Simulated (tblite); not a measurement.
# CH2Se (SMILES C=[Se]) at GFN2-xTB

What is the energy difference between two shapes of CH2Se at GFN2-xTB? 

The results are computed with tblite 0.8.0.

11 further runs of the same task are left out: 11 set aside as unsound or not needed.

### Step 1. The system as given

CH2Se has 4 atoms, charge 0, and is taken as a singlet. As SMILES, `C=[Se]`. Geometry: optimised at GFN2-xTB.

Bond lengths: C1–Se2 1.738 Å, C1–H3 1.081 Å, C1–H4 1.081 Å. Angles: Se2–C1–H3 122.0°, Se2–C1–H4 122.0°, H3–C1–H4 116.0°.

### Step 2. Vibrational wavenumbers at GFN2-xTB

input.xyz reads:

```xyz
4

C     -0.128873    -0.027316    -0.067887
Se     1.382770     0.293099     0.728475
H     -0.586453    -1.006994    -0.055456
H     -0.667444     0.741211    -0.605111
```

script.py reads:

```python
import json
import numpy as np
from tblite.interface import Calculator
from tblite.interface import symbols_to_numbers
from ase.data import atomic_masses

symbols = list(map(str, np.loadtxt("input.xyz", skiprows=2, usecols=0, dtype=str, ndmin=1)))
numbers = np.array(symbols_to_numbers(symbols))
positions = np.loadtxt("input.xyz", skiprows=2, usecols=(1, 2, 3), ndmin=2) / 0.5291772

calc = Calculator("GFN2-xTB", numbers, positions, charge=0, uhf=0)
calc.set("verbosity", 0)
calc.set("accuracy", 0.01)
sp = calc.singlepoint()
h = 0.005  # bohr
n = positions.size
H, D = np.zeros((n, n)), np.zeros((n, 3))
for a in range(n):
    g, d = [], []
    for sign in (1, -1):
        x = positions.ravel().copy()
        x[a] += sign * h
        calc.update(x.reshape(-1, 3))
        y = calc.singlepoint()
        g.append(y.get('gradient').ravel())
        d.append(y.get('dipole'))
    H[a], D[a] = (g[0] - g[1]) / (2 * h), (d[0] - d[1]) / (2 * h)
mass = np.repeat(atomic_masses[numbers], 3)
H = (H + H.T) / 2 / np.sqrt(np.outer(mass, mass))
# project out translations and rotations
com = positions - atomic_masses[numbers] @ positions / atomic_masses[numbers].sum()
T = [np.tile(v, len(numbers)) for v in np.eye(3)] + [np.cross(com, v).ravel() for v in np.eye(3)]
U, sv, _ = np.linalg.svd((np.array(T) * np.sqrt(mass)).T)
Q = U[:, (sv > 1e-3 * sv.max()).sum():]
w, V = np.linalg.eigh(Q.T @ H @ Q)
freq = np.sign(w) * np.sqrt(np.abs(w)) * 5140.487
inten = (((Q @ V).T / np.sqrt(mass)) @ D) ** 2
inten = inten.sum(axis=1) * 974.88
print(f"E = {sp.get('energy'):.8f} Eh, max gradient {np.abs(sp.get('gradient')).max():.2e} Eh/bohr")
print("mode   frequency/cm^-1   IR/(km/mol)")
for i, (v, s) in enumerate(zip(freq, inten), 1):
    print(f"{i:4d} {v:14.2f} {s:14.3f}")
zpe = freq[freq > 0].sum() / 2 / 219474.63
print(f"imaginary modes: {(freq < -10).sum()}, zero-point energy {zpe:.6f} Eh = {zpe * 627.5095:.4f} kcal/mol")
out = {k: np.asarray(sp.get(k)).tolist() for k in ("energy", "gradient", "charges", "dipole", "orbital-energies", "orbital-occupations")}
out.update(symbols=symbols, positions=(positions * 0.529177210903).tolist(), frequencies=freq.tolist(), intensities=inten.tolist(), zpe=zpe)
json.dump(out, open("results.json", "w"))
```

Run with:

```sh
$ python script.py
```

What it wrote:

```text
E = -6.28293511 Eh, max gradient 1.31e-06 Eh/bohr
mode   frequency/cm^-1   IR/(km/mol)
   1         820.62         25.036
   2         889.69         10.698
   3         898.26          3.203
   4        1388.10         18.717
   5        3023.74          8.950
   6        3047.12          8.516
imaginary modes: 0, zero-point energy 0.022936 Eh = 14.3923 kcal/mol
```

Wall time 0.26 s (1 thread of Intel Xeon Platinum 8259CL at 2.50GHz (Skylake/Cascade Lake), shared host).

### Step 3. The distorted shape: energy and forces at GFN2-xTB

molecule.xyz reads:

```xyz
4
start geometry
C     -0.060894     0.120477    -0.070371
Se     1.452656     0.441287     0.726989
H     -0.586530    -1.013730    -0.053570
H     -0.599594     0.895687    -0.609601
```

calc.py reads:

```python
import json
import numpy as np
from tblite.interface import Calculator
from tblite.interface import symbols_to_numbers

symbols = list(map(str, np.loadtxt("molecule.xyz", skiprows=2, usecols=0, dtype=str, ndmin=1)))
numbers = np.array(symbols_to_numbers(symbols))
positions = np.loadtxt("molecule.xyz", skiprows=2, usecols=(1, 2, 3), ndmin=2) / 0.529177210903

calc = Calculator("GFN2-xTB", numbers, positions, charge=0, uhf=0)
calc.set("verbosity", 0)
calc.set("accuracy", 0.1)
calc.add("spin-polarization", 1.0)
wfn = calc.singlepoint()

print(f"E(total): {wfn.get('energy'):.8f} Eh")
eps = np.atleast_2d(wfn.get("orbital-energies")) * 27.211386
occ = np.atleast_2d(wfn.get("orbital-occupations"))
filled = occ.sum(axis=0) if eps.shape[0] == 1 else occ[0]
homo = np.nonzero(filled > 0.5)[0].max()
print(f"HOMO {eps[0, homo]:.4f} eV")
if homo + 1 < eps.shape[1]:
    print(f"LUMO {eps[0, homo + 1]:.4f} eV, gap {eps[0, homo + 1] - eps[0, homo]:.4f} eV")
mu = wfn.get("dipole") * 2.541746
print(f"Dipole moment: {np.linalg.norm(mu):.4f} D, components " + " ".join(f"{c:.4f}" for c in mu))
q = wfn.get("charges")
g = wfn.get("gradient")
print("atom     charge      dE/dx        dE/dy        dE/dz   (Eh/bohr)")
for i, s in enumerate(symbols):
    print(f"{s:<2}{i + 1:<3} {q[i]:9.4f} {g[i, 0]:12.7f} {g[i, 1]:12.7f} {g[i, 2]:12.7f}")
print(f"gradient norm {np.linalg.norm(g):.6f} Eh/bohr")
out = {k: np.asarray(wfn.get(k)).tolist() for k in ("energy", "gradient", "charges", "dipole", "orbital-energies", "orbital-occupations")}
out.update(symbols=symbols, positions=(positions * 0.529177210903).tolist())
json.dump(out, open("results.json", "w"))
```

Run with:

```sh
$ python calc.py
```

What it wrote:

```text
E(total): -6.27111380 Eh
HOMO -10.0996 eV
LUMO -8.8813 eV, gap 1.2183 eV
Dipole moment: 1.7720 D, components -1.5427 -0.2663 -0.8302
atom     charge      dE/dx        dE/dy        dE/dz   (Eh/bohr)
C 1     -0.0099    0.0193640    0.0468250   -0.0020653
Se2     -0.1149    0.0057993    0.0026864    0.0026363
H 3      0.0517   -0.0249545   -0.0563109    0.0015050
H 4      0.0731   -0.0002088    0.0067995   -0.0020760
gradient norm 0.080412 Eh/bohr
```

It took 0.18 s on 1 thread of Intel Xeon Platinum 8259CL at 2.50GHz (Skylake/Cascade Lake), shared host.

### Step 4. Summary of results

At GFN2-xTB:

| quantity | value |
| --- | --- |
| first shape: total energy | -6.28294 Eh |
| first shape: dipole moment | 1.87 D |
| first shape: HOMO energy | -10.07 eV |
| first shape: LUMO energy | -8.89 eV |
| first shape: HOMO–LUMO gap | 1.19 eV |
| first shape: largest force on an atom | 0.000 eV/Å |
| first shape: lowest harmonic wavenumber | 821 cm⁻¹ |
| first shape: highest harmonic wavenumber | 3047 cm⁻¹ |
| first shape: zero-point energy | 60.2 kJ/mol |
| distorted shape: total energy | -6.27111 Eh |
| distorted shape: dipole moment | 1.77 D |
| distorted shape: HOMO energy | -10.10 eV |
| distorted shape: LUMO energy | -8.88 eV |
| distorted shape: HOMO–LUMO gap | 1.22 eV |
| distorted shape: largest force on an atom | 3.168 eV/Å |
| energy change with the atoms displaced | 0.322 eV |

What this shows: With the atoms displaced the energy rises by 0.32 eV (31.0 kJ/mol). All 6 modes (first shape) are real, so the shape is a minimum at this level.
